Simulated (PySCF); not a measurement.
**CTeS (Carbon sulfide Telluride) at 5 levels**

Wanted: a comparison of 5 runs (PBE/STO-3G, PBE0/STO-3G, SVWN5/STO-3G, r2SCAN/STO-3G, CCSDT(Q)/STO-3G) of CTeS (Carbon sulfide Telluride). 

The calculation is run with PySCF 2.14.0.

3 further runs of the same task are left out: 1 that didn't finish, 2 set aside as unsound or not needed.

## Step 1: The molecule

CTeS: 3 atoms, total charge 0, spin state singlet. SMILES: `S=C=[Te]`. Geometry: a GFN2-xTB relaxation, a rough one for these elements and not checked as a minimum.

Bond lengths: S1–C2 1.552 Å, C2–Te3 1.904 Å. Angles: S1–C2–Te3 179.9°.

## Step 2: A single-point energy at PBE/STO-3G (run 1)

The input, calc.py:

```python
# Carbon sulfide Telluride
from pyscf import gto, dft

system = gto.M(
    atom='''
S        1.302860       0.681650       0.790390
C        0.092070       0.046960       0.055760
Te      -1.394930      -0.728610      -0.846150
''',
    basis='sto-3g',
    max_memory=1860,
    verbose=4,
)

mf = dft.RKS(system, xc='pbe')
mf.grids.level = 5
mf.conv_tol = 1e-10
mf.kernel()
if not mf.converged:
    mf = mf.newton().run(mf.mo_coeff, mf.mo_occ)

e_final = mf.e_tot
print('E(%s) = %.9f' % ('PBE', e_final))
```

Run with:

```console
$ OMP_NUM_THREADS=1 python calc.py
```

Standard output:

```text
PySCF version 2.14.0

[... 76 lines left out ...]
converged SCF energy = -6979.81804982322
E(PBE) = -6979.818049823
```

Wall time 4.2 s (1 thread of Arm Neoverse V2, shared host); peak memory 0.26 GiB.

## Step 3: The energy at PBE0/STO-3G (run 2)

The input, calc.py:

```python
from pyscf import gto, dft

molecule = gto.Mole()
molecule.atom = '''
S      2.462049     1.288132     1.493621
C      0.173987     0.088742     0.105371
Te    -2.636036    -1.376873    -1.598992
'''
molecule.verbose = 4
molecule.max_memory = 1860
molecule.basis = 'sto-3g'
molecule.unit = 'bohr'
molecule.charge = 0
molecule.build()

ks = dft.RKS(molecule)
ks.xc = 'pbe0'
ks.conv_tol = 1e-10
ks.grids.level = 5
ks.kernel()
if not ks.converged:
    ks = ks.newton().run(ks.mo_coeff, ks.mo_occ)

e_tot = ks.e_tot
print('E(%s) = %.9f' % ('PBE0', e_tot))
```

Run with:

```console
$ OMP_NUM_THREADS=1 python calc.py
```

Standard output:

```text
PySCF version 2.14.0

[... 70 lines left out ...]
converged SCF energy = -6980.20752134106
E(PBE0) = -6980.207521341
```

It took 3.9 s on 1 thread of Arm Neoverse V2, shared host; peak memory 0.26 GiB.

## Step 4: The energy at SVWN5/STO-3G (run 3)

The input, job.py:

```python
from pyscf import gto, dft

mol = gto.M(
    atom='''
S        1.302860       0.681650       0.790390
C        0.092070       0.046960       0.055760
Te      -1.394930      -0.728610      -0.846150
''',
    basis='sto-3g',
    spin=0,
    max_memory=1860,
    verbose=3,
)

ks = dft.RKS(mol)
ks.xc = 'svwn'
ks.conv_tol = 1e-10
ks.grids.level = 5
ks.kernel()
if not ks.converged:
    ks = ks.newton().run(ks.mo_coeff, ks.mo_occ)

e_final = ks.e_tot
print('E(%s) = %.9f' % ('SVWN5', e_final))
```

Run with:

```console
$ OMP_NUM_THREADS=1 python job.py
```

Standard output:

```text
converged SCF energy = -6972.93342643206
E(SVWN5) = -6972.933426432
```

It took 2.5 s on 1 thread of Arm Neoverse V2, shared host; peak memory 0.16 GiB.

Run 4 isn't shown in full; the table further down has it.

## Step 5: The energy at CCSDT(Q)/STO-3G (run 5)

The input, mol.xyz:

```xyz
3

S      1.302860     0.681650     0.790390
C      0.092070     0.046960     0.055760
Te    -1.394930    -0.728610    -0.846150
```

The input, calc.py:

```python
# Carbon sulfide Telluride
from pyscf import gto, cc

mol = gto.M(
    atom='mol.xyz',
    verbose=3,
    basis='sto-3g',
    max_memory=1860,
)

mf = mol.RHF()
mf.conv_tol = 1e-10
mf.kernel()
if not mf.converged:
    mf = mf.newton().run(mf.mo_coeff, mf.mo_occ)

mycc = cc.CCSDT(mf, frozen=24)
mycc.kernel()
e_bracket, e_q = mycc.ccsdt_q()
etot = mycc.e_tot + e_q
print('Final energy', etot)
```

Run with:

```console
$ OMP_NUM_THREADS=1 python calc.py
```

Standard output:

```text
converged SCF energy = -6977.67393113628
_make_eris_incore_RCCSDT

WARN: A large `blksize` is being used, which may cause large memory consumption
      for storing contraction intermediates. If memory is sufficient, consider using
      `pyscf.cc.rccsdt_highm.RCCSDT` instead.

RCCSDT converged
E(RCCSDT) = -6977.84682431095   E_corr = -0.1728931746687978
E_corr(same-spin) = -0.0382453959944504
E_corr(oppo-spin) = -0.134647778674347
_make_eris_incore_RCCSDT
Final energy -6977.84839719989
```

It took 6.3 s on 1 thread of Arm Neoverse V2, shared host; peak memory 0.12 GiB.

## Step 6: All runs side by side

```csv
run,level,integration grid,frozen core orbitals,energy (Eh),dipole moment (D) of the reference,HOMO energy (eV),LUMO energy (eV),wall time
1,PBE/STO-3G,5,–,-6979.818050,1.83,-3.33,0.54,4.2 s
2,PBE0/STO-3G,5,–,-6980.207521,1.93,-4.27,1.32,3.9 s
3,SVWN5/STO-3G,5,–,-6972.933426,1.91,-3.41,0.43,2.5 s
4,r2SCAN/STO-3G,5,–,-6980.823931,1.82,-3.52,0.65,6.3 s
5,CCSDT(Q)/STO-3G,–,24,-6977.848397,2.29,-5.91,5.11,6.3 s
```

## Step 7: Outcome

| quantity | value |
| --- | --- |
| run 5: total energy | -6977.84840 Eh |
| run 5: dipole moment (Hartree–Fock density) | 2.29 D |
| run 5: HOMO energy (Hartree–Fock orbitals) | -5.91 eV |
| run 5: LUMO energy (Hartree–Fock orbitals) | 5.11 eV |
| run 5: HOMO–LUMO gap (Hartree–Fock orbitals) | 11.02 eV |
| run 5: correlation energy (24 core orbitals frozen) | -174.5 mEh |
| run 5: T1 diagnostic | 0.015 |

**Reading.** Over runs 1, 2, 3, 4 the dipole moment (its size) runs from 1.82 D (r2SCAN/STO-3G) to 1.93 D (PBE0/STO-3G). Over runs 1, 2, 3, 4 the HOMO–LUMO gap runs from 3.84 eV (SVWN5/STO-3G) to 5.59 eV (PBE0/STO-3G). Totals of different functionals can't be ranked against each other. In runs 1, 2, 3, 4, 5 the basis is minimal, so the values are rough. In runs 1, 2, 3, 4, 5 relativity is left out where basis or elements ask for it. All runs together took 23 s, the longest 6.3 s.
